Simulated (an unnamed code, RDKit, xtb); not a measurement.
# C6H8F+: which of the isomers drawn lies lowest?, part 2 of 2

A sample of isomers of C6H8F+ (charge +1) is drawn. Aim: find which of them has the lowest free energy at 298.15 K, then its properties. The sample is small against all isomers, and the most stable one of this formula need not be in it.

xtb, the unnamed code and PySCF; isolated molecules. The steps go on from the part before.

## Step 6: The relaxed candidates

```csv
label,spin,r2SCAN-D4/def2-SVP (kcal/mol),"B3LYP-D3(BJ)/def2-SVP, relaxed (kcal/mol)",time
c323a,singlet,0.0,0.0,14 s
c793a,singlet,17.1,15.4,30 s
c712a,singlet,18.4,16.5,41 s
```

c323a: Bond lengths: C1–C2 1.472 Å, C2–C3 1.394 Å, C3–C4 1.390 Å, C4–C5 1.479 Å, C2–C6 1.498 Å, C5–C6 1.535 Å, C4–F7 1.284 Å, C1–H8 1.105 Å, C1–H9 1.106 Å, C1–H10 1.097 Å, C3–H11 1.090 Å, C5–H12 1.105 Å, C5–H13 1.105 Å, C6–H14 1.104 Å, C6–H15 1.104 Å. Some angles: C1–C2–C3 125.9°, C1–C2–C6 123.1°, C3–C2–C6 111.0°, C2–C3–C4 107.4°, C3–C4–C5 114.1°, C3–C4–F7 124.2°, C5–C4–F7 121.7°, C4–C5–C6 102.3°, C2–C6–C5 105.3°, C2–C1–H8 109.7°.

c793a: Bond lengths: C1–C2 1.460 Å, C2–C3 1.404 Å, C3–C4 1.386 Å, C4–C5 1.478 Å, C2–C6 1.505 Å, C5–C6 1.542 Å, C6–F7 1.357 Å, C1–H8 1.107 Å, C1–H9 1.109 Å, C1–H10 1.096 Å, C3–H11 1.091 Å, C4–H12 1.095 Å, C5–H13 1.102 Å, C5–H14 1.108 Å, C6–H15 1.112 Å. Some angles: C1–C2–C3 128.5°, C1–C2–C6 122.4°, C3–C2–C6 109.1°, C2–C3–C4 108.8°, C3–C4–C5 112.5°, C4–C5–C6 102.5°, C2–C6–C5 104.3°, C2–C6–F7 112.8°, C5–C6–F7 115.5°, C2–C1–H8 110.1°.

c712a: Bond lengths: C1–C2 1.465 Å, C2–C3 1.418 Å, C3–C4 1.373 Å, C4–C5 1.496 Å, C2–C6 1.484 Å, C5–C6 1.544 Å, C5–F7 1.356 Å, C1–H8 1.098 Å, C1–H9 1.102 Å, C1–H10 1.112 Å, C3–H11 1.091 Å, C4–H12 1.095 Å, C5–H13 1.112 Å, C6–H14 1.108 Å, C6–H15 1.102 Å. Some angles: C1–C2–C3 125.7°, C1–C2–C6 124.0°, C3–C2–C6 110.3°, C2–C3–C4 109.0°, C3–C4–C5 111.3°, C4–C5–C6 103.3°, C4–C5–F7 113.1°, C6–C5–F7 114.5°, C2–C6–C5 103.7°, C2–C1–H8 113.0°.

## Step 7: Are they minima? Harmonic frequencies

The lowest few in one piece go on as finalists. In this search the thermal terms come from GFN2-xTB at its own nearest minimum. The first, c323a:

Input file start.xyz:

```xyz
15
c323a
C     -0.659807    -1.889283    -1.341922
C     -0.092168    -0.619729    -0.858418
C     -0.747459     0.610017    -0.828338
C      0.142166     1.542062    -0.305924
C      1.463969     0.982529     0.049407
C      1.303260    -0.497094    -0.326718
F     -0.132477     2.784709    -0.136223
H     -0.590246    -2.655043    -0.547923
H     -0.040141    -2.276112    -2.172221
H     -1.700436    -1.795165    -1.675094
H     -1.767565     0.819350    -1.150986
H      1.678144     1.158802     1.119160
H      2.262087     1.508063    -0.505839
H      1.442535    -1.179206     0.530556
H      2.029971    -0.832510    -1.087529
```

Launch:

```console
xtb start.xyz --gfn 2 --ohess tight --chrg 1
```

The program printed:

```text
* xtb version 6.7.1
   ID    Z sym.   atoms
    1    6 C      1-6
    2    9 F      7
    3    1 H      8-15

           -------------------------------------------------
          |                Calculation Setup                |
           -------------------------------------------------

          program call               : xtb start.xyz --gfn 2 --ohess tight --chrg 1
          coordinate file            : start.xyz
          omp threads                :                     4

           -------------------------------------------------
          |                 G F N 2 - x T B                 |
           -------------------------------------------------

      * Hamiltonian:
        H0-scaling (s, p, d)           1.850000    2.230000    2.230000
        zeta-weighting                 0.500000
      * Dispersion:
        s8                             2.700000
        a1                             0.520000
        a2                             5.000000
        s9                             5.000000
      * Repulsion:
        kExp                           1.500000    1.000000
        rExp                           1.000000
      * Coulomb:
        alpha                          2.000000
        third order                    shell-resolved
        anisotropic                    true
        a3                             3.000000
        a5                             4.000000
        cn-shift                       1.200000
        cn-exp                         4.000000
        max-rad                        5.000000

          ...................................................
          :                      SETUP                      :
          :.................................................:
          :  # basis functions                  36          :
          :  # atomic orbitals                  36          :
          :  # shells                           22          :
          :  # electrons                        38          :
          :  max. iterations                   250          :
          :  Hamiltonian                  GFN2-xTB          :
          :  restarted?                      false          :
          :  GBSA solvation                  false          :
          :  PC potential                    false          :
          :  electronic temp.          300.0000000     K    :
          :  accuracy                    1.0000000          :
          :  -> integral cutoff          0.2500000E+02      :
          :  -> integral neglect         0.1000000E-07      :
          :  -> SCF convergence          0.1000000E-05 Eh   :
          :  -> wf. convergence          0.1000000E-03 e    :
          :  Broyden damping             0.4000000          :
          :  net charge                          1          :
          :  unpaired electrons                  0          :
          ...................................................

[... 7 lines left out ...]
   *** convergence criteria satisfied after 11 iterations ***
[... 28 lines left out ...]
         :: total energy             -21.189566567377 Eh    ::
[... 32 lines left out ...]
          :   energy convergence         0.1000000E-05 Eh   :
          :   grad. convergence          0.8000000E-03 Eh/α :
[... 26 lines left out ...]
 * total energy  :   -21.1895666 Eh     change       -0.1473133E-09 Eh
[... 16 lines left out ...]
 * total energy  :   -21.1911542 Eh     change       -0.1587635E-02 Eh
[... 18 lines left out ...]
 * total energy  :   -21.1912673 Eh     change       -0.1131230E-03 Eh
[... 17 lines left out ...]
 * total energy  :   -21.1912746 Eh     change       -0.7233541E-05 Eh
[... 17 lines left out ...]
 * total energy  :   -21.1912766 Eh     change       -0.2015041E-05 Eh
[... 16 lines left out ...]
 * total energy  :   -21.1912772 Eh     change       -0.6236797E-06 Eh
[... 4 lines left out ...]
   *** GEOMETRY OPTIMIZATION CONVERGED AFTER 6 ITERATIONS ***
[... 2 lines left out ...]
 total energy gain   :        -0.0017106 Eh       -1.0734 kcal/mol
[... 15 lines left out ...]
 final structure:
[... 38 lines left out ...]
          |                Final Singlepoint                |
[... 18 lines left out ...]
          :  -> SCF convergence          0.1000000E-05 Eh   :
          :  -> wf. convergence          0.1000000E-03 e    :
[... 10 lines left out ...]
   *** convergence criteria satisfied after 3 iterations ***
[... 28 lines left out ...]
         :: total energy             -21.191277197374 Eh    ::
[... 23 lines left out ...]
writing file <hessian>, containing the non-mass-weighted Hessian matrix in atomic units (Eₕ/Bohr²).
[... 64 lines left out ...]
molecular dipole:
[... 82 lines left out ...]
          ...................................................
          :                      SETUP                      :
          :.................................................:
          :  # frequencies                          38      :
          :  # imaginary freq.                       1      :
          :  linear?                             false      :
          :  only rotor calc.                    false      :
          :  symmetry                               c1      :
          :  rotational number                       1      :
          :  scaling factor                  1.0000000      :
          :  rotor cutoff                   50.0000000 cm⁻¹ :
          :  imag. cutoff                  -20.0000000 cm⁻¹ :
          :.................................................:

    mode    ω/cm⁻¹     T·S(HO)/kcal·mol⁻¹    T·S(FR)/kcal·mol⁻¹   T·S(vib)
   ------------------------------------------------------------------------
       1    143.98    -0.82000 ( 98.57%)    -0.74308 (  1.43%)    -0.81890
       2    170.23    -0.72538 ( 99.26%)    -0.69349 (  0.74%)    -0.72515
       3    289.64    -0.44009 ( 99.91%)    -0.53609 (  0.09%)    -0.44017
   ------------------------------------------------------------------------

   temp. (K)  partition function   enthalpy   heat capacity  entropy
                                   cal/mol     cal/K/mol   cal/K/mol   J/K/mol
 298.15  VIB   8.80                 2148.373     17.805     11.523
         ROT  0.210E+06              888.727      2.981     27.332
         INT  0.185E+07             3037.100     20.786     38.855
         TR   0.302E+26             1481.212      4.968     39.692
         TOT                        4518.3128    25.7539    78.5472   328.6416

       T/K    H(0)-H(T)+PV         H(T)/Eh          T*S/Eh         G(T)/Eh
   ------------------------------------------------------------------------
    298.15    0.720039E-02    0.127267E+00    0.373203E-01    0.899465E-01
   ------------------------------------------------------------------------

         :::::::::::::::::::::::::::::::::::::::::::::::::::::
         ::                  THERMODYNAMIC                  ::
         :::::::::::::::::::::::::::::::::::::::::::::::::::::
         :: total free energy         -21.101330690135 Eh   ::
         ::.................................................::
         :: total energy              -21.191277197372 Eh   ::
         :: zero point energy           0.120066436925 Eh   ::
         :: G(RRHO) w/o ZPVE           -0.030119929688 Eh   ::
         :: G(RRHO) contrib.            0.089946507237 Eh   ::
         :::::::::::::::::::::::::::::::::::::::::::::::::::::
imag cut-off (cm-1) :    5.00
 found            1  significant imaginary frequency
 writing imag mode distorted coords to xtbhess.xyz
 for further optimization.

optimized geometry written to: xtbopt.xyz

           -------------------------------------------------
          | TOTAL ENERGY              -21.191277197372 Eh   |
          | TOTAL ENTHALPY            -21.064010370749 Eh   |
          | TOTAL FREE ENERGY         -21.101330690135 Eh   |
          | GRADIENT NORM               0.000122745101 Eh/α |
          | HOMO-LUMO GAP               2.977371164517 eV   |
           -------------------------------------------------

------------------------------------------------------------------------
------------------------------------------------------------------------
 total:
```

Hardware: 4 threads of Arm Neoverse V1, shared host.

## Step 8: Zero-point energy and free-energy terms

As xtb prints them, at 298.15 K, with its own treatment of low modes:

```csv
label,SMILES,spin,lowest mode (cm⁻¹),zero-point (kcal/mol),G − E (kcal/mol)
c323a,C[C+]1C=C(F)CC1,singlet,95i,75.3,56.4
c793a,CC1=C[CH+]C[C@@H]1F,singlet,74,74.6,55.1
c712a,C[C+]1C=C[C@H](F)C1,singlet,72,74.6,55.1
```

c323a keeps an imaginary mode, so the thermal terms were not taken at a true minimum.

## Step 9: Last filter: a higher level

Single points at CCSD(T)/def2-SVP + MP2/def2-TZVPP - MP2/def2-SVP on the refined geometries decide the order.

c323a, CCSD(T)/def2-SVP:

Input file input.yaml:

```yaml
crystal:
  periodic: [false, false, false]
  atoms:
    - {symbol: C, position_ang: [-0.659807, -1.889283, -1.341922]}
    - {symbol: C, position_ang: [-0.092168, -0.619729, -0.858418]}
    - {symbol: C, position_ang: [-0.747459, 0.610017, -0.828338]}
    - {symbol: C, position_ang: [0.142166, 1.542062, -0.305924]}
    - {symbol: C, position_ang: [1.463969, 0.982529, 0.049407]}
    - {symbol: C, position_ang: [1.303260, -0.497094, -0.326718]}
    - {symbol: F, position_ang: [-0.132477, 2.784709, -0.136223]}
    - {symbol: H, position_ang: [-0.590246, -2.655043, -0.547923]}
    - {symbol: H, position_ang: [-0.040141, -2.276112, -2.172221]}
    - {symbol: H, position_ang: [-1.700436, -1.795165, -1.675094]}
    - {symbol: H, position_ang: [-1.767565, 0.819350, -1.150986]}
    - {symbol: H, position_ang: [1.678144, 1.158802, 1.119160]}
    - {symbol: H, position_ang: [2.262087, 1.508063, -0.505839]}
    - {symbol: H, position_ang: [1.442535, -1.179206, 0.530556]}
    - {symbol: H, position_ang: [2.029971, -0.832510, -1.087529]}
basis:
  gaussian:
    orbitals: def2-SVP
total_charge: 1
correlation:
  method: ccsd_t
  frozen_orbitals: {C: 1, F: 1, H: 0}
```

Launch:

```console
dft run input.yaml --threads 4 --pin off --max-ram 7830MiB --events-out events.jsonl --progress --plain --runs-dir runs
```

The program printed:

```text
Warning: RAYON_NUM_THREADS=4 ignored (pool sized by the plan → 4); use --threads N
Functional definition: HF
  name "HF"
  exchange = exact_x
  correlation = 0
1422 factors; integrals over basis functions are off by at most 1.5e-3 eV
mean field evaluation 1: about -8996.5657 eV, gradient 4.2e1 eV
mean field evaluation 2: about -8996.7430 eV, gradient 4.2e1 eV
mean field evaluation 4: about -9001.3297 eV, gradient 4.7e0 eV
mean field evaluation 8: about -9001.4118 eV, gradient 3.6e-1 eV
mean field evaluation 16: about -8996.5661 eV, gradient 4.2e1 eV
mean field -9001.41285550 eV, -330.7958210629 hartree, gradient 8.1e-7 eV, S^2 0.000000; 0 other end points of the search recorded, 0 dependent functions left out
7 core orbitals not correlated: weight in the atoms' cores, before any rotation towards them, 1.000 or more for the frozen orbitals, at most 0.000 for the correlated occupied ones
reference -9001.41285550 eV, -330.7958210629 hartree; 19, 19 occupied and 112, 112 virtual orbitals, 1422 factors
second order -26.24846626 eV of doubles, -0.00000000 eV of singles
cycle   1  -26.97081395 eV  change   -7.2e-1 eV  update   1.3e-1
cycle   2  -27.64910923 eV  change   -6.8e-1 eV  update   3.7e-2
cycle   3  -27.82668255 eV  change   -1.8e-1 eV  update   2.2e-2
cycle   4  -27.83022790 eV  change   -3.5e-3 eV  update   6.5e-3
cycle   5  -27.82388458 eV  change    6.3e-3 eV  update   3.6e-3
cycle   6  -27.82369939 eV  change    1.9e-4 eV  update   1.3e-3
cycle   7  -27.82338236 eV  change    3.2e-4 eV  update   5.8e-4
cycle   8  -27.82320109 eV  change    1.8e-4 eV  update   2.5e-4
cycle   9  -27.82333301 eV  change   -1.3e-4 eV  update   1.0e-4
cycle  10  -27.82337896 eV  change   -4.6e-5 eV  update   4.1e-5
perturbative correction -0.98180620 eV, -0.0360807123 hartree
Total energy: -9030.21804066 eV, -331.8543920926 hartree
```

Wall time 25 s (4 threads of Arm Neoverse V1, shared host); peak memory 1.2 GiB.

## Step 10: c323a at MP2/def2-TZVPP

input.yaml: that of step 9 with these lines changed.

```diff
@@ -20,6 +20,6 @@
   gaussian:
-    orbitals: def2-SVP
+    orbitals: def2-TZVPP
 total_charge: 1
 correlation:
-  method: ccsd_t
+  method: mp2
   frozen_orbitals: {C: 1, F: 1, H: 0}
```

Launch:

```console
dft run input.yaml --threads 4 --pin off --max-ram 7830MiB --events-out events.jsonl --progress --plain --runs-dir runs
```

The program printed:

```text
Warning: RAYON_NUM_THREADS=4 ignored (pool sized by the plan → 4); use --threads N
Functional definition: HF
  name "HF"
  exchange = exact_x
  correlation = 0
1983 factors; integrals over basis functions are off by at most 9.6e-4 eV
mean field evaluation 1: about -9005.4810 eV, gradient 4.9e1 eV
mean field evaluation 2: about -9005.8236 eV, gradient 4.9e1 eV
mean field evaluation 4: about -9011.7075 eV, gradient 5.0e0 eV
mean field evaluation 8: about -9011.8099 eV, gradient 4.0e-1 eV
mean field -9011.81114786 eV, -331.1779512589 hartree, gradient 5.4e-6 eV, S^2 0.000000; 0 other end points of the search recorded, 0 dependent functions left out
7 core orbitals not correlated: weight in the atoms' cores, before any rotation towards them, 1.000 or more for the frozen orbitals, at most 0.000 for the correlated occupied ones
reference -9011.81114786 eV, -331.1779512589 hartree; 19, 19 occupied and 303, 303 virtual orbitals, 1983 factors
second order -32.41678979 eV of doubles, -0.00000000 eV of singles
Total energy: -9044.22793765 eV, -332.3692463109 hartree
```

It took 7.2 s on 4 threads of Arm Neoverse V1, shared host; peak memory 1.1 GiB.

## Step 11: c793a at CCSD(T)/def2-SVP

Input file input.yaml:

```yaml
basis:
  gaussian:
    orbitals: def2-SVP
crystal:
  periodic: [false, false, false]
  atoms:
    - {symbol: C, position_ang: [-1.744974, -0.430506, -2.724070]}
    - {symbol: C, position_ang: [-1.038602, 0.014362, -1.525723]}
    - {symbol: C, position_ang: [-1.311644, -0.296201, -0.184501]}
    - {symbol: C, position_ang: [-0.534277, 0.512301, 0.628965]}
    - {symbol: C, position_ang: [0.286766, 1.469099, -0.141907]}
    - {symbol: C, position_ang: [0.144919, 0.942304, -1.584306]}
    - {symbol: F, position_ang: [0.021348, 1.893425, -2.544334]}
    - {symbol: H, position_ang: [-1.031691, -0.879649, -3.441203]}
    - {symbol: H, position_ang: [-2.118182, 0.472016, -3.249677]}
    - {symbol: H, position_ang: [-2.571109, -1.120940, -2.517477]}
    - {symbol: H, position_ang: [-2.041619, -1.031458, 0.156943]}
    - {symbol: H, position_ang: [-0.520349, 0.453616, 1.722406]}
    - {symbol: H, position_ang: [1.314959, 1.570626, 0.241564]}
    - {symbol: H, position_ang: [-0.164711, 2.479773, -0.089882]}
    - {symbol: H, position_ang: [1.026817, 0.306981, -1.818091]}
total_charge: 1
correlation:
  method: ccsd_t
  frozen_orbitals: {C: 1, F: 1, H: 0}
```

Launch:

```console
dft run input.yaml --threads 4 --pin off --max-ram 7830MiB --events-out events.jsonl --progress --plain --runs-dir runs
```

The program printed:

```text
Warning: RAYON_NUM_THREADS=4 ignored (pool sized by the plan → 4); use --threads N
Functional definition: HF
  name "HF"
  exchange = exact_x
  correlation = 0
1421 factors; integrals over basis functions are off by at most 1.2e-3 eV
mean field evaluation 1: about -8995.9581 eV, gradient 4.2e1 eV
mean field evaluation 2: about -8996.1389 eV, gradient 4.2e1 eV
mean field evaluation 4: about -9000.7658 eV, gradient 4.7e0 eV
mean field evaluation 8: about -9000.8515 eV, gradient 1.2e-1 eV
mean field evaluation 16: about -8999.9781 eV, gradient 1.8e1 eV
mean field -9000.85165909 eV, -330.7751974752 hartree, gradient 1.1e-6 eV, S^2 0.000000; 0 other end points of the search recorded, 0 dependent functions left out
7 core orbitals not correlated: weight in the atoms' cores, before any rotation towards them, 1.000 or more for the frozen orbitals, at most 0.000 for the correlated occupied ones
reference -9000.85165909 eV, -330.7751974752 hartree; 19, 19 occupied and 112, 112 virtual orbitals, 1421 factors
second order -26.12048298 eV of doubles, -0.00000000 eV of singles
cycle   1  -26.90978988 eV  change   -7.9e-1 eV  update   1.2e-1
cycle   2  -27.59170129 eV  change   -6.8e-1 eV  update   3.5e-2
cycle   3  -27.75967700 eV  change   -1.7e-1 eV  update   2.0e-2
cycle   4  -27.75547487 eV  change    4.2e-3 eV  update   5.8e-3
cycle   5  -27.75184234 eV  change    3.6e-3 eV  update   3.2e-3
cycle   6  -27.75173052 eV  change    1.1e-4 eV  update   1.2e-3
cycle   7  -27.75132018 eV  change    4.1e-4 eV  update   6.7e-4
cycle   8  -27.75115320 eV  change    1.7e-4 eV  update   2.8e-4
cycle   9  -27.75128102 eV  change   -1.3e-4 eV  update   1.4e-4
cycle  10  -27.75134011 eV  change   -5.9e-5 eV  update   5.6e-5
cycle  11  -27.75132097 eV  change    1.9e-5 eV  update   2.1e-5
perturbative correction -0.97145165 eV, -0.0357001897 hartree
Total energy: -9029.57443171 eV, -331.8307399000 hartree
```

Wall time 26 s (4 threads of Arm Neoverse V1, shared host); peak memory 1.2 GiB.

## Step 12: Free energies and the winner

Energies in kcal/mol from c323a; G adds the thermal terms to the CCSD(T)/def2-SVP + MP2/def2-TZVPP - MP2/def2-SVP energy. The columns left of the relaxed level are at the tight-binding geometries.

```csv
label,SMILES,spin,GFN2-xTB,HF/STO-3G,r2SCAN-D4/def2-SVP,B3LYP-D3(BJ)/def2-SVP,HF/def2-SVP,MP2/def2-SVP,CCSD(T)/def2-SVP + MP2/def2-TZVPP - MP2/def2-SVP,G,share at equilibrium,T1
c323a,C[C+]1C=C(F)CC1,singlet,0.0,0.0,0.0,0.0,0.0,0.0,0.0,0.0,100.0 %,0.015
c793a,CC1=C[CH+]C[C@@H]1F,singlet,14.0,23.1,17.1,15.4,12.9,15.9,14.5,13.1,< 0.1 %,0.014
c712a,C[C+]1C=C[C@H](F)C1,singlet,14.7,23.3,18.4,16.5,13.4,16.9,14.7,13.3,< 0.1 %,0.014
```

Lowest found: c323a, `C[C+]1C=C(F)CC1`, a singlet. Bond lengths: C1–C2 1.472 Å, C2–C3 1.394 Å, C3–C4 1.390 Å, C4–C5 1.479 Å, C2–C6 1.498 Å, C5–C6 1.535 Å, C4–F7 1.284 Å, C1–H8 1.105 Å, C1–H9 1.106 Å, C1–H10 1.097 Å, C3–H11 1.090 Å, C5–H12 1.105 Å, C5–H13 1.105 Å, C6–H14 1.104 Å, C6–H15 1.104 Å. Some angles: C1–C2–C3 125.9°, C1–C2–C6 123.1°, C3–C2–C6 111.0°, C2–C3–C4 107.4°, C3–C4–C5 114.1°, C3–C4–F7 124.2°, C5–C4–F7 121.7°, C4–C5–C6 102.3°, C2–C6–C5 105.3°, C2–C1–H8 109.7°.

```xyz
15

C    -0.6598   -1.8893   -1.3419
C    -0.0922   -0.6197   -0.8584
C    -0.7475    0.6100   -0.8283
C     0.1422    1.5421   -0.3059
C     1.4640    0.9825    0.0494
C     1.3033   -0.4971   -0.3267
F    -0.1325    2.7847   -0.1362
H    -0.5902   -2.6550   -0.5479
H    -0.0401   -2.2761   -2.1722
H    -1.7004   -1.7952   -1.6751
H    -1.7676    0.8194   -1.1510
H     1.6781    1.1588    1.1192
H     2.2621    1.5081   -0.5058
H     1.4425   -1.1792    0.5306
H     2.0300   -0.8325   -1.0875
```

## Step 13: Outcome

The summary covers parts 1 to 2.

| quantity | value |
| --- | --- |
| lowest structure found | C[C+]1C=C(F)CC1, singlet |
| next finalist | CC1=C[CH+]C[C@@H]1F, singlet, 13.1 kcal/mol higher in G |
| share at equilibrium, among the finalists | 100.0 % |
| funnel | 27 starts, 25 minima at GFN2-xTB, 8 screening runs, 3 relaxed, 3 ranked |

The lowest structure found is `C[C+]1C=C(F)CC1`. Among the finalists first place is clear (13.1 kcal/mol); structures outside the list aren't covered. GFN2-xTB, HF/STO-3G, r2SCAN-D4/def2-SVP, B3LYP-D3(BJ)/def2-SVP, HF/def2-SVP and MP2/def2-SVP already put its bonding pattern lowest among the structures in one piece. Lowest found is not proven lowest: the search is finite, and each finalist counts with one conformer. Only 14 drawn patterns were tried, so whole families of isomers are missing, and the result ranks this sample alone.
